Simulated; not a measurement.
# Ba2ZrS4: properties at the relaxed cell, part 3 of 4

Aim: for Ba2ZrS4, relax it again with other functionals.

DFT PBE, scalar-relativistic, plane waves, PAW. Earlier steps stand in the parts before. Steps at another level of theory say so in their titles or inputs.

## Step 4: Relaxing with LDA

Input file input.yaml:

```yaml
crystal:
  lattice:
    - [-2.4966355328, 2.4966355328, 7.9025057008]
    - [2.4966355328, -2.4966355328, 7.9025057008]
    - [2.4966355328, 2.4966355328, -7.9025057008]
  atoms:
    - { symbol: Ba, position: [0.6416596375, 0.6416596375, 0.0] }
    - { symbol: Ba, position: [0.3583403625, 0.3583403625, 0.0] }
    - { symbol: Zr, position: [0.0, 0.0, 0.0] }
    - { symbol: S, position: [0.5, 0.0, 0.5] }
    - { symbol: S, position: [0.0, 0.5, 0.5] }
    - { symbol: S, position: [0.8364917381, 0.8364917381, 0.0] }
    - { symbol: S, position: [0.1635082619, 0.1635082619, 0.0] }
basis:
  ecutwfc: 420
kpoints:
  mp_grid: { grid: [10, 10, 10] }
hamiltonian:
  xc: lda
scf:
  occupations: { method: gaussian, width: 0.02 }
output:
  forces: true
  stress: true
  eigenvalues: true
  write_density: true
  write_potential: true
  elf: true
  volumetric_format: npy
relax:
  adjacent_minimum: "off"
  f_tol: 0.005
  max_steps: 50
  cell: { stress_tol: 0.05 }
```

On the command line:

```sh
> dft run input.yaml --threads 4 --pin off --max-ram 10240MiB --backend cpu --events-out ev --progress --plain --runs-dir out
```

Standard output:

```text
Warning: RAYON_NUM_THREADS=4 ignored (pool sized by the plan → 4); use --threads N
basis.fft_grid_basis auto: the FFT boxes are laid along the combinations [[1, -1, 0], [0, 1, 0], [1, 0, 1]] of the cell's own vectors, 7.062, 8.655 and 4.993 Å long. The dense box has 48×60×36 points. Along the cell's own vectors, as sized, it would have 60×60×60, 2.08 times as many. Of the 16 symmetry operations that the crystal satisfies within crystal.symmetry.tolerance (time reversal apart; of a slab, those that keep its plane) the dense box along the cell's own vectors carries 16, and the one as laid loses 14 of those. basis.fft_grid_basis: typed keeps the cell's own vectors: state it where this run's energies or levels are differenced outside the engine with another run's, or held beside a run that keeps those vectors. Those combinations have planes normal to reciprocal vector 3, as the cell's own vectors have. Each planar average written beside output.write_density, output.write_potential has a row for each plane of the box: 36. The volumetric files lie along those combinations, not along the cell's own vectors: a cube or XSF file states them, and fields.json those of NumPy files.
Engine: dft, x86_64-unknown-linux-gnu
Pseudopotentials: kind: paw
Pseudopotential: Ba, paw, valence charge 10, recommended cutoff 420 eV (normal), Ba.paw
Pseudopotential: Zr, paw, valence charge 12, recommended cutoff 420 eV (normal), Zr.paw
Pseudopotential: S, paw, valence charge 6, recommended cutoff 420 eV (normal), S.paw
Functional definition: SPW92
  exchange = slater_x
  correlation = pw_c
Crystal: 7 atoms, lattice volume = 197.031 Å³
Basis set: ecut = 420 eV, 3879 PW (Γ), FFT grids on a1−a2, a2, a1+a3
Bands: 35, of which v1, the nominal top of the filled ones, is band 28 counted from 1 (27 counted from 0)
Symmetry: 16 space group operations
Space group: I4/mmm (ITA 139), of the structure as read, at distance tolerance 5.8e-5 Å
k-points: 102 of 1000
Non-local potential: Ba, projectors of the file, l = 0: 3, l = 1: 2, l = 2: 2, l = 3: 2
Non-local potential: Zr, projectors of the file, l = 0: 3, l = 1: 2, l = 2: 2, l = 3: 2
Non-local potential: S, projectors of the file, l = 0: 2, l = 1: 2, l = 2: 2
PAW form: soft (Blöchl's): semilocal exchange-correlation on the pseudo side does not see the compensation charge
PAW frozen core: Ba, regenerated for the run's functional, and the local potential with it (the file was generated under x = pbe(κ = 0.804, μ = 0.2195149727645171), c = pbe(β = 0.06672455060314922))
PAW frozen core: Zr, regenerated for the run's functional, and the local potential with it (the file was generated under x = pbe(κ = 0.804, μ = 0.2195149727645171), c = pbe(β = 0.06672455060314922))
PAW frozen core: S, regenerated for the run's functional, and the local potential with it (the file was generated under x = pbe(κ = 0.804, μ = 0.2195149727645171), c = pbe(β = 0.06672455060314922))
PAW one-centre angular grid: Ba, 194 points (default); XC on 64 Gauss nodes
PAW one-centre angular grid: Zr, 590 points (default); XC on 64 Gauss nodes
PAW one-centre angular grid: S, 110 points (default); XC on 64 Gauss nodes
Initial density: superposition of atomic densities (neutral atoms: chi_scale 0, normalization atom), corrected by the library's trained network
Initial wavefunctions: pseudopotential atomic-orbital guess
Functional: x = slater, c = lda
SCF iter   1: F=—  HF=-19128.572024 eV  |F-HF|=—  |Δ(HF+E_count)|=         —  Δρ=5.40e-3  dr2=7.43e-2  ethr=1.77e-3  ⟨swp⟩=10.1  Hψ=20222  notcnv=0
preconditioner: auto → Resta (q_TF=auto, 2.212 Å⁻¹)  ε∞=4.3  [insulator: Δε(μ)=0.406 eV  Ē_g=9.651 eV  σ=0.020 eV  W_gap=1.00  n_scr=32 (ndim 8)  ℏωp=17.5 eV  f_vac=0.020  D(μ)=0.00/eV (n_scr^D=0)  ε∞_Penn≈4.3]
SCF iter   2: F=—  HF=-19128.556076 eV  |F-HF|=—  |Δ(HF+E_count)|=   1.59e-2  Δρ=2.58e-3  dr2=1.38e-2  ethr=1.33e-4  ⟨swp⟩=2.6  Hψ=6129  notcnv=0  defer=237
SCF iter   3: F=—  HF=-19128.553039 eV  |F-HF|=—  |Δ(HF+E_count)|=   3.04e-3  Δρ=1.02e-3  dr2=2.16e-3  ethr=2.46e-5  ⟨swp⟩=2.6  Hψ=4732  notcnv=0  defer=237
SCF iter   4: F=—  HF=-19128.552633 eV  |F-HF|=—  |Δ(HF+E_count)|=   4.05e-4  Δρ=2.00e-4  dr2=8.96e-5  ethr=3.86e-6  ⟨swp⟩=2.0  Hψ=5344  notcnv=0  defer=237
SCF iter   5: F=—  HF=-19128.552779 eV  |F-HF|=—  |Δ(HF+E_count)|=   1.46e-4  Δρ=4.12e-5  dr2=5.95e-6  ethr=1.60e-7  ⟨swp⟩=2.4  Hψ=6084  notcnv=0  defer=237
SCF iter   6: F=—  HF=-19128.552781 eV  |F-HF|=—  |Δ(HF+E_count)|=   1.97e-6  Δρ=1.60e-5  dr2=1.05e-6  ethr=1.06e-8  ⟨swp⟩=2.0  Hψ=4914  notcnv=0  defer=237
SCF iter   7: F=-19128.552781 eV  HF=-19128.552781 eV  |F-HF|=8.56e-9  |Δ(HF+E_count)|=   1.65e-9  Δρ=4.89e-6  dr2=8.46e-8  ethr=1.79e-10  ⟨swp⟩=14.1  Hψ=30859  notcnv=0
SCF 1 converged in 7 iterations: F = -19128.552781 eV  dr2 = 8.46e-8
relax step   1: F+E_penalty+E_count = -19128.55278084 eV  Δ(F+E_penalty+E_count) = +0.000e0 eV  max|allowed force component| = 1.791e-1 eV/Å  Δτ_max = 0.0000 Å  P = -4.062 GPa  Ω = 197.031 Å³  (7 SCF iters, dr2 threshold 1.00e-7 eV, accepted)
Crystal: 7 atoms, lattice volume = 179.141 Å³
Basis set: ecut = 420 eV, 3461 PW (Γ), FFT grids on a1−a2, a2, a1+a3
Initial density: handed on by an earlier stage of this run
Initial wavefunctions: those handed on with the density
iter 1 solved again at ethr=6.90e-5 eV; its pass at ethr=3.10e-3 eV (dr2=3.86e-2 eV) is discarded
SCF iter   1: F=—  HF=-19128.709998 eV  |F-HF|=—  |Δ(HF+E_count)|=         —  Δρ=3.58e-3  dr2=3.86e-2  ethr=6.90e-5  ⟨swp⟩=2.6  Hψ=20121  notcnv=0
preconditioner: auto → Resta (q_TF=auto, 2.248 Å⁻¹)  ε∞=4.5  [insulator: Δε(μ)=0.228 eV  Ē_g=9.903 eV  σ=0.020 eV  W_gap=1.00  n_scr=32 (ndim 8)  ℏωp=18.4 eV  f_vac=0.002  D(μ)=0.00/eV (n_scr^D=0)  ε∞_Penn≈4.5]
SCF iter   2: F=—  HF=-19128.700336 eV  |F-HF|=—  |Δ(HF+E_count)|=   9.66e-3  Δρ=1.81e-3  dr2=7.56e-3  ethr=6.89e-5  ⟨swp⟩=3.2  Hψ=5525  notcnv=0  defer=1
SCF iter   3: F=—  HF=-19128.698049 eV  |F-HF|=—  |Δ(HF+E_count)|=   2.29e-3  Δρ=6.58e-4  dr2=1.38e-3  ethr=1.35e-5  ⟨swp⟩=2.2  Hψ=5663  notcnv=0  defer=3
SCF iter   4: F=—  HF=-19128.697765 eV  |F-HF|=—  |Δ(HF+E_count)|=   2.84e-4  Δρ=1.73e-4  dr2=7.20e-5  ethr=2.46e-6  ⟨swp⟩=2.8  Hψ=6571  notcnv=0  defer=3
SCF iter   5: F=—  HF=-19128.697902 eV  |F-HF|=—  |Δ(HF+E_count)|=   1.37e-4  Δρ=4.87e-5  dr2=7.07e-6  ethr=1.29e-7  ⟨swp⟩=2.4  Hψ=5777  notcnv=0  defer=3
SCF iter   6: F=-19128.697901 eV  HF=-19128.697901 eV  |F-HF|=4.23e-8  |Δ(HF+E_count)|=   2.89e-7  Δρ=1.44e-5  dr2=6.45e-7  ethr=1.25e-9  ⟨swp⟩=10.4  Hψ=31026  notcnv=0
SCF 2 converged in 6 iterations: F = -19128.697901 eV  dr2 = 6.45e-7
relax step   2: F+E_penalty+E_count = -19128.69790141 eV  Δ(F+E_penalty+E_count) = -1.451e-1 eV  max|allowed force component| = 4.317e-2 eV/Å  Δτ_max = 0.0281 Å  P = +1.939 GPa  Ω = 179.141 Å³  energy of the carried Pulay correction = +1.068e-3 eV  (6 SCF iters, dr2 threshold 7.00e-7 eV, accepted)
Crystal: 7 atoms, lattice volume = 184.614 Å³
Basis set: ecut = 420 eV, 3637 PW (Γ), FFT grids on a1−a2, a2, a1+a3
iter 1 solved again at ethr=7.09e-6 eV; its pass at ethr=3.10e-3 eV (dr2=3.97e-3 eV) is discarded
SCF iter   1: F=—  HF=-19128.727076 eV  |F-HF|=—  |Δ(HF+E_count)|=         —  Δρ=1.19e-3  dr2=4.00e-3  ethr=7.09e-6  ⟨swp⟩=2.6  Hψ=19883  notcnv=0
preconditioner: auto → Resta (q_TF=auto, 2.236 Å⁻¹)  ε∞=4.4  [insulator: Δε(μ)=0.418 eV  Ē_g=9.857 eV  σ=0.020 eV  W_gap=1.00  n_scr=32 (ndim 8)  ℏωp=18.1 eV  f_vac=0.013  D(μ)=0.00/eV (n_scr^D=0)  ε∞_Penn≈4.4]
SCF iter   2: F=—  HF=-19128.725986 eV  |F-HF|=—  |Δ(HF+E_count)|=   1.09e-3  Δρ=6.23e-4  dr2=1.01e-3  ethr=7.09e-6  ⟨swp⟩=2.1  Hψ=5123  notcnv=0
SCF iter   3: F=—  HF=-19128.725680 eV  |F-HF|=—  |Δ(HF+E_count)|=   3.06e-4  Δρ=1.94e-4  dr2=1.45e-4  ethr=1.80e-6  ⟨swp⟩=2.6  Hψ=6216  notcnv=0
SCF iter   4: F=—  HF=-19128.725787 eV  |F-HF|=—  |Δ(HF+E_count)|=   1.07e-4  Δρ=6.16e-5  dr2=9.91e-6  ethr=2.59e-7  ⟨swp⟩=2.4  Hψ=5852  notcnv=0
SCF iter   5: F=-19128.725788 eV  HF=-19128.725788 eV  |F-HF|=3.59e-8  |Δ(HF+E_count)|=   9.93e-7  Δρ=1.03e-5  dr2=5.06e-7  ethr=1.25e-9  ⟨swp⟩=10.2  Hψ=30459  notcnv=0
SCF 3 converged in 5 iterations: F = -19128.725788 eV  dr2 = 5.06e-7
relax step   3: F+E_penalty+E_count = -19128.72578773 eV  Δ(F+E_penalty+E_count) = -2.789e-2 eV  max|allowed force component| = 1.677e-2 eV/Å  Δτ_max = 0.0102 Å  P = -0.216 GPa  Ω = 184.614 Å³  energy of the carried Pulay correction = +7.305e-4 eV  (5 SCF iters, dr2 threshold 7.00e-7 eV, accepted)
Crystal: 7 atoms, lattice volume = 184.073 Å³
iter 1 solved again at ethr=2.53e-7 eV; its pass at ethr=3.10e-3 eV (dr2=1.42e-4 eV) is discarded
SCF iter   1: F=—  HF=-19128.726284 eV  |F-HF|=—  |Δ(HF+E_count)|=         —  Δρ=1.77e-4  dr2=1.53e-4  ethr=2.53e-7  ⟨swp⟩=2.0  Hψ=18906  notcnv=0
preconditioner: auto → Resta (q_TF=auto, 2.237 Å⁻¹)  ε∞=4.4  [insulator: Δε(μ)=0.389 eV  Ē_g=9.859 eV  σ=0.020 eV  W_gap=1.00  n_scr=32 (ndim 8)  ℏωp=18.2 eV  f_vac=0.009  D(μ)=0.00/eV (n_scr^D=0)  ε∞_Penn≈4.4]
SCF iter   2: F=—  HF=-19128.726246 eV  |F-HF|=—  |Δ(HF+E_count)|=   3.82e-5  Δρ=8.20e-5  dr2=2.53e-5  ethr=2.53e-7  ⟨swp⟩=2.4  Hψ=5038  notcnv=0
SCF iter   3: F=—  HF=-19128.726237 eV  |F-HF|=—  |Δ(HF+E_count)|=   8.42e-6  Δρ=1.99e-5  dr2=1.26e-6  ethr=4.52e-8  ⟨swp⟩=2.0  Hψ=5670  notcnv=0
SCF iter   4: F=-19128.726237 eV  HF=-19128.726237 eV  |F-HF|=2.51e-9  |Δ(HF+E_count)|=   2.45e-7  Δρ=5.98e-6  dr2=7.92e-8  ethr=2.80e-10  ⟨swp⟩=11.4  Hψ=30318  notcnv=0
SCF 4 converged in 4 iterations: F = -19128.726237 eV  dr2 = 7.92e-8
  Residual-converged pass: ⟨swp⟩=1.0  Hψ=3982  notcnv=0  max |occ|·‖R‖ = 7.1e-9 eV (tolerance 1.0e-8 eV)  dr2=7.92e-8  dr2_onsite=1.27e-9  max |Δocc| = 4.0e-51
relax step   4: F+E_penalty+E_count = -19128.72623702 eV  Δ(F+E_penalty+E_count) = -4.493e-4 eV  max|allowed force component| = 6.583e-3 eV/Å  Δτ_max = 0.0032 Å  P = -0.008 GPa  Ω = 184.073 Å³  energy of the carried Pulay correction = +7.634e-4 eV  (4 SCF iters, dr2 threshold 1.57e-7 eV, accepted)
Crystal: 7 atoms, lattice volume = 184.018 Å³
iter 1 solved again at ethr=2.24e-8 eV; its pass at ethr=3.10e-3 eV (dr2=1.26e-5 eV) is discarded
SCF iter   1: F=—  HF=-19128.726119 eV  |F-HF|=—  |Δ(HF+E_count)|=         —  Δρ=5.17e-5  dr2=1.47e-5  ethr=2.24e-8  ⟨swp⟩=2.3  Hψ=17459  notcnv=0
preconditioner: auto → Resta (q_TF=auto, 2.238 Å⁻¹)  ε∞=4.4  [insulator: Δε(μ)=0.384 eV  Ē_g=9.859 eV  σ=0.020 eV  W_gap=1.00  n_scr=32 (ndim 8)  ℏωp=18.2 eV  f_vac=0.009  D(μ)=0.00/eV (n_scr^D=0)  ε∞_Penn≈4.4]
SCF iter   2: F=—  HF=-19128.726116 eV  |F-HF|=—  |Δ(HF+E_count)|=   3.59e-6  Δρ=2.14e-5  dr2=1.77e-6  ethr=2.24e-8  ⟨swp⟩=2.0  Hψ=4686  notcnv=0
SCF iter   3: F=—  HF=-19128.726248 eV  |F-HF|=—  |Δ(HF+E_count)|=   1.32e-4  Δρ=6.85e-6  dr2=1.69e-7  ethr=3.17e-9  ⟨swp⟩=2.3  Hψ=5649  notcnv=0
SCF iter   4: F=—  HF=-19128.726248 eV  |F-HF|=—  |Δ(HF+E_count)|=   4.21e-8  Δρ=2.14e-6  dr2=1.46e-8  ethr=3.02e-10  ⟨swp⟩=2.1  Hψ=5684  notcnv=0
SCF iter   5: F=-19128.726248 eV  HF=-19128.726248 eV  |F-HF|=6.33e-10  |Δ(HF+E_count)|=   3.12e-9  Δρ=6.72e-7  dr2=1.48e-9  ethr=4.84e-12  ⟨swp⟩=7.9  Hψ=21660  notcnv=0
SCF 5 converged in 5 iterations: F = -19128.726248 eV  dr2 = 1.48e-9
relax step   5: F+E_penalty+E_count = -19128.72624804 eV  Δ(F+E_penalty+E_count) = -1.101e-5 eV  max|allowed force component| = 2.313e-3 eV/Å  Δτ_max = 0.0012 Å  P = +0.005 GPa  Ω = 184.018 Å³  energy of the carried Pulay correction = +7.668e-4 eV  (5 SCF iters, dr2 threshold 2.71e-9 eV, accepted)
Initial wavefunctions: pseudopotential atomic-orbital guess (no wavefunctions were taken with the density)
iter 1 solved again at ethr=7.64e-7 eV; its pass at ethr=3.10e-3 eV (dr2=4.28e-4 eV) is discarded
SCF iter   1: F=—  HF=-19128.725430 eV  |F-HF|=—  |Δ(HF+E_count)|=         —  Δρ=3.58e-5  dr2=2.38e-7  ethr=7.64e-7  ⟨swp⟩=3.0  Hψ=30458  notcnv=0
eigensolver tolerance schedule: the retry pair's looser diagonalisation over-reported the residual by 1797.78 of it (diagonalisation noise at 0.80 of the residual, at the tolerance the schedule requests for it); recorded, not acted on — ethr = c·dr2/N_el stays at c = 1.0e-1
preconditioner: auto → Resta (q_TF=auto, 2.238 Å⁻¹)  ε∞=4.4  [insulator: Δε(μ)=0.386 eV  Ē_g=9.859 eV  σ=0.020 eV  W_gap=1.00  n_scr=32 (ndim 8)  ℏωp=18.2 eV  f_vac=0.009  D(μ)=0.00/eV (n_scr^D=0)  ε∞_Penn≈4.4]
SCF iter   2: F=—  HF=-19128.725565 eV  |F-HF|=—  |Δ(HF+E_count)|=   1.35e-4  Δρ=1.87e-5  dr2=6.54e-8  ethr=4.25e-10  ⟨swp⟩=2.9  Hψ=6771  notcnv=0
SCF iter   3: F=—  HF=-19128.725565 eV  |F-HF|=—  |Δ(HF+E_count)|=   1.08e-7  Δρ=3.63e-7  dr2=2.52e-10  ethr=1.17e-10  ⟨swp⟩=1.0  Hψ=3571  notcnv=0
SCF iter   4: F=-19128.725565 eV  HF=-19128.725565 eV  |F-HF|=3.64e-12  |Δ(HF+E_count)|=  2.91e-11  Δρ=1.37e-7  dr2=2.23e-11  ethr=1.00e-12  ⟨swp⟩=8.6  Hψ=22083  notcnv=0
SCF 6 converged in 4 iterations: F = -19128.725565 eV  dr2 = 2.23e-11
relax step   6: F+E_penalty+E_count = -19128.72556543 eV  Δ(F+E_penalty+E_count) = +6.826e-4 eV  max|allowed force component| = 2.318e-3 eV/Å  Δτ_max = 0.0000 Å  P = +0.003 GPa  Ω = 184.018 Å³  stress off target by 5.22e-3 GPa  SCF on the basis re-selected at this cell (its energy is not comparable with the rows above)  (4 SCF iters)
basis re-selected at this cell: Δ(F+E_penalty+E_count) = +6.826e-4 eV, ΔP = -0.001 GPa vs the last step (what re-selecting the basis moved, of the pressure what is left beyond the Pulay correction that the steps carried, after the strain that the cell walked since its last selection, with what the two solves' SCF thresholds leave and, on support functions, any second-order correction that the steps lacked; it is no measure of the basis error at this ecutwfc). This SCF's stress stands 5.22e-3 GPa from its target on what of the cell is left free (relax.cell.stress_tol is 5.00e-2 GPa) and its largest allowed force component is 2.32e-3 eV/Å (relax.f_tol is 5.00e-3 eV/Å): within both
SCF converged after 4 iterations
Free energy (F): -19128.725565 eV
Harris-Foulkes:  -19128.725565 eV  (|F-HF|=3.64e-12)
Internal energy: -19128.725565 eV  (E = F + TS)
E sigma→0 (E₀):  -19128.725565 eV
Fermi energy:    7.352237 eV
--- Per-component energies (eV) ---
  E_band       = -237.616825
  E_kinetic    = 1107.713890
  E_local      = -2250.408229  (includes V_loc(G=0)·N_el)
  E_nonlocal   = 319.050361
  E_hartree    = 794.399162
  E_xc         = -885.219961
  E_vxc        = -820.892806  (∫ρ·V_xc dr)
  E_paw        = -15239.146245  (= ΣΔE_a)
  E_vpaw       = -181.878239  (= ΣTr[D̂ρ^β])
  E_aug_tail   = 0.000023  (compensation charges beyond the density's cutoff)
  E_ewald      = -2976.662789
  E_core_change = 1.548222  (= ΣΔE_core)
  E_smearing   = -0.000000  (= −TS)
  E_closure    = 0.000000  (closes the sum)
  Σ components = -19128.725565   (vs F -19128.725565, Δ=0.00e0)
--- Forces (eV/Å), atoms counted from 1 ---
  atom   1  Ba    -0.00000000     0.00000000     0.00231752
  atom   2  Ba     0.00000000    -0.00000000    -0.00231752
  atom   3  Zr     0.00000000     0.00000000     0.00000000
  atom   4  S      0.00000000     0.00000000     0.00000000
  atom   5  S      0.00000000    -0.00000000    -0.00000000
  atom   6  S     -0.00000000     0.00000000     0.00195490
  atom   7  S     -0.00000000     0.00000000    -0.00195490
  max |Σ_I F_I| component: 1.73e-18 eV/Å
--- Stress (GPa, compression-positive) ---
        0.005217       0.000000       0.000000
        0.000000       0.005217      -0.000000
        0.000000       0.000000      -0.000702
  P = ⅓ Tr σ = 0.0032 GPa (0.032 kbar)
--- Band table (eV; the first three rows and the last of 102) ---
  k-point 0: bands = ["-41.2427", "-19.4835", "-19.4835", "-19.3312", "-19.3185", "-19.2549", "-5.8837", "-4.6367", "-4.5876", "-4.5014", "-4.4705", "-4.4705", "-4.4556", "-4.4556", "-3.1693", "-3.0220", "4.2586", "4.2586", "4.4353", "4.6145", "5.2903", "5.7445", "5.7445", "6.1697", "6.1697", "7.0323", "7.0323", "7.0777", "7.5451", "8.6331", "8.6331", "10.0426", "10.0596", "10.6432", "10.8669"]
  k-point 1: bands = ["-41.2426", "-19.4891", "-19.4866", "-19.3271", "-19.3141", "-19.2584", "-5.8138", "-4.8155", "-4.7098", "-4.7012", "-4.4867", "-4.4417", "-4.2283", "-4.1958", "-3.1053", "-3.0344", "3.9778", "4.2632", "4.2819", "4.7150", "4.9937", "5.6120", "5.7737", "6.0451", "6.0531", "6.6218", "6.8564", "7.0709", "8.1182", "8.6358", "8.8219", "10.3289", "10.4868", "10.9110", "11.1643"]
  k-point 2: bands = ["-41.2424", "-19.5006", "-19.4947", "-19.3165", "-19.3058", "-19.2676", "-5.6262", "-4.9966", "-4.8780", "-4.8052", "-4.5290", "-4.4251", "-3.9778", "-3.9295", "-3.0854", "-3.0034", "3.4887", "4.0439", "4.1361", "4.6247", "4.6485", "4.8535", "5.8379", "5.9510", "6.0376", "6.2922", "6.6285", "7.0275", "8.9065", "8.9868", "9.3092", "10.9158", "11.3737", "11.4316", "11.7658"]
  k-point 101: bands = ["-41.2427", "-19.4835", "-19.4835", "-19.3413", "-19.3053", "-19.2579", "-5.9272", "-4.8571", "-4.5144", "-4.5144", "-4.5016", "-4.4102", "-4.4102", "-3.9620", "-3.4442", "-3.1824", "4.2863", "4.2863", "4.7426", "4.9681", "5.3230", "5.8583", "5.8583", "5.8786", "5.8786", "6.2231", "6.9122", "6.9122", "7.5528", "9.3579", "9.3579", "9.5690", "10.6067", "10.6553", "11.1625"]
--- Relaxed structure (5 steps of the walk, 5 accepted, 1 SCFs on fresh bases) ---
  F+E_penalty+E_count = -19128.72556543 eV   max|allowed force component| = 2.318e-3 eV/Å   (the final SCF, on the basis selected at the relaxed cell)
  cell:  # Å, volume = 184.0177 Å³
    - [-2.4416619524862617, 2.4416619524862617, 7.716644355781142]
    - [2.4416619524862617, -2.4416619524862617, 7.716644355781142]
    - [2.4416619524862617, 2.4416619524862617, -7.716644355781142]
  atoms:
    - { symbol: Ba, position: [0.6408102662670859, 0.6408102662670859, 7.378410378323032e-36] }
    - { symbol: Ba, position: [0.35918973373291413, 0.35918973373291413, 7.615572128080209e-36] }
    - { symbol: Zr, position: [-3.4789306600508306e-20, -3.4789306600508324e-20, -1.7848544962449107e-35] }
    - { symbol: S, position: [0.49999999999999994, -3.4789306600508294e-20, 0.49999999999999994] }
    - { symbol: S, position: [-3.4789306600508294e-20, 0.49999999999999994, 0.49999999999999994] }
    - { symbol: S, position: [0.8353108441300868, 0.8353108441300868, -1.195140607039465e-35] }
    - { symbol: S, position: [0.16468915586991342, 0.16468915586991342, -1.5278769493849723e-35] }
```

Wall time 100 s (4 threads of Intel Xeon at 2.70GHz, shared host); peak memory 0.96 GiB.

The steps of the relaxation:

| step | E - E(step 1) (eV/cell) | largest force component (eV/Å) | pressure (GPa) | volume (Å³) |
| --- | --- | --- | --- | --- |
| 1 | 0.0000 | 0.1791 | -4.06 | 197.03 |
| 2 | -0.1451 | 0.0432 | 1.94 | 179.14 |
| 3 | -0.1730 | 0.0168 | -0.22 | 184.61 |
| 4 | -0.1735 | 0.0066 | -0.01 | 184.07 |
| 5 | -0.1735 | 0.0023 | 0.00 | 184.02 |
| 6 | -0.1728 | 0.0023 | 0.00 | 184.02 |

Step 1 is the start. Step 6 repeats the geometry before it on a plane-wave basis chosen anew for that cell, so its energy need not be comparable with the rows above.

Lengths and angles in the start's conventional setting:

|  | before | after | change |
| --- | --- | --- | --- |
| a (Å) | 4.993 | 4.883 | -2.2 % |
| b (Å) | 4.993 | 4.883 | -2.2 % |
| c (Å) | 15.805 | 15.433 | -2.4 % |
| volume (Å³/atom) | 28.15 | 26.29 | -6.6 % |
| shortest distance (Å) | 2.497 | 2.442 | -2.2 % |
| space group (0.01 Å) | I4/mmm | I4/mmm | same |

Forces and stress were held to the start's 16 operations: a distortion of lower symmetry was not tested.

Axes a, b and c in the maps are those of this run's conventional cell (a, b, c = 4.883, 4.883, 15.433 Å).

Density in a lattice plane of the grid's cell (edges 4.88 and 15.43 Å, at 0.000 of the third edge), which holds Ba and Zr and S.

Ten even steps from ' ' (0.00 e/Å³) to '@' (3.05 e/Å³):
```
++..  ..::..  ..
::..          ..
..--          --
--::          ::
                
--..          ..
..==..      ..==
==--          --
      ..::..    
      --  --    
      ..::..    
==--          --
..==..      ..==
--..          ..
                
--::          ::
..--          --
::..          ..
++..  ..::..  ..
%%@@..==  ==..@@
```
Columns run along the first of these edges and rows up along the second, over one cell in 8 and 20 even steps from the bottom left corner. Atoms in the plane (fractional): Ba at (0.00, 0.64), Ba at (0.00, 0.36), Zr at (0.00, 0.00), S at (0.50, 0.50), S at (0.50, 0.00), S at (0.00, 0.84), S at (0.00, 0.16).

ELF in the same plane.

Values, 12 rows by 6 columns:
```
0.44 0.30 0.28 0.67 0.28 0.30
0.00 0.86 0.44 0.02 0.44 0.86
0.40 0.29 0.07 0.02 0.07 0.29
0.20 0.89 0.06 0.02 0.06 0.89
0.88 0.60 0.24 0.67 0.25 0.60
0.01 0.22 0.85 0.00 0.85 0.22
0.88 0.60 0.25 0.67 0.24 0.60
0.20 0.89 0.06 0.02 0.06 0.89
0.40 0.29 0.07 0.02 0.07 0.29
0.00 0.86 0.44 0.02 0.44 0.86
0.44 0.30 0.28 0.67 0.28 0.30
0.00 0.67 0.85 0.00 0.85 0.67
```
Columns run along the first of these edges and rows up along the second, over one cell in 6 and 12 even steps from the bottom left corner. Atoms in the plane (fractional): Ba at (0.00, 0.64), Ba at (0.00, 0.36), Zr at (0.00, 0.00), S at (0.50, 0.50), S at (0.50, 0.00), S at (0.00, 0.84), S at (0.00, 0.16).

Both are smooth fields of the valence electrons: close to the nuclei they are not physical.

The highest ELF values outside the cores: 0.88 in the shell around S, 0.8 Å from S.

[end of part 3 of 4]
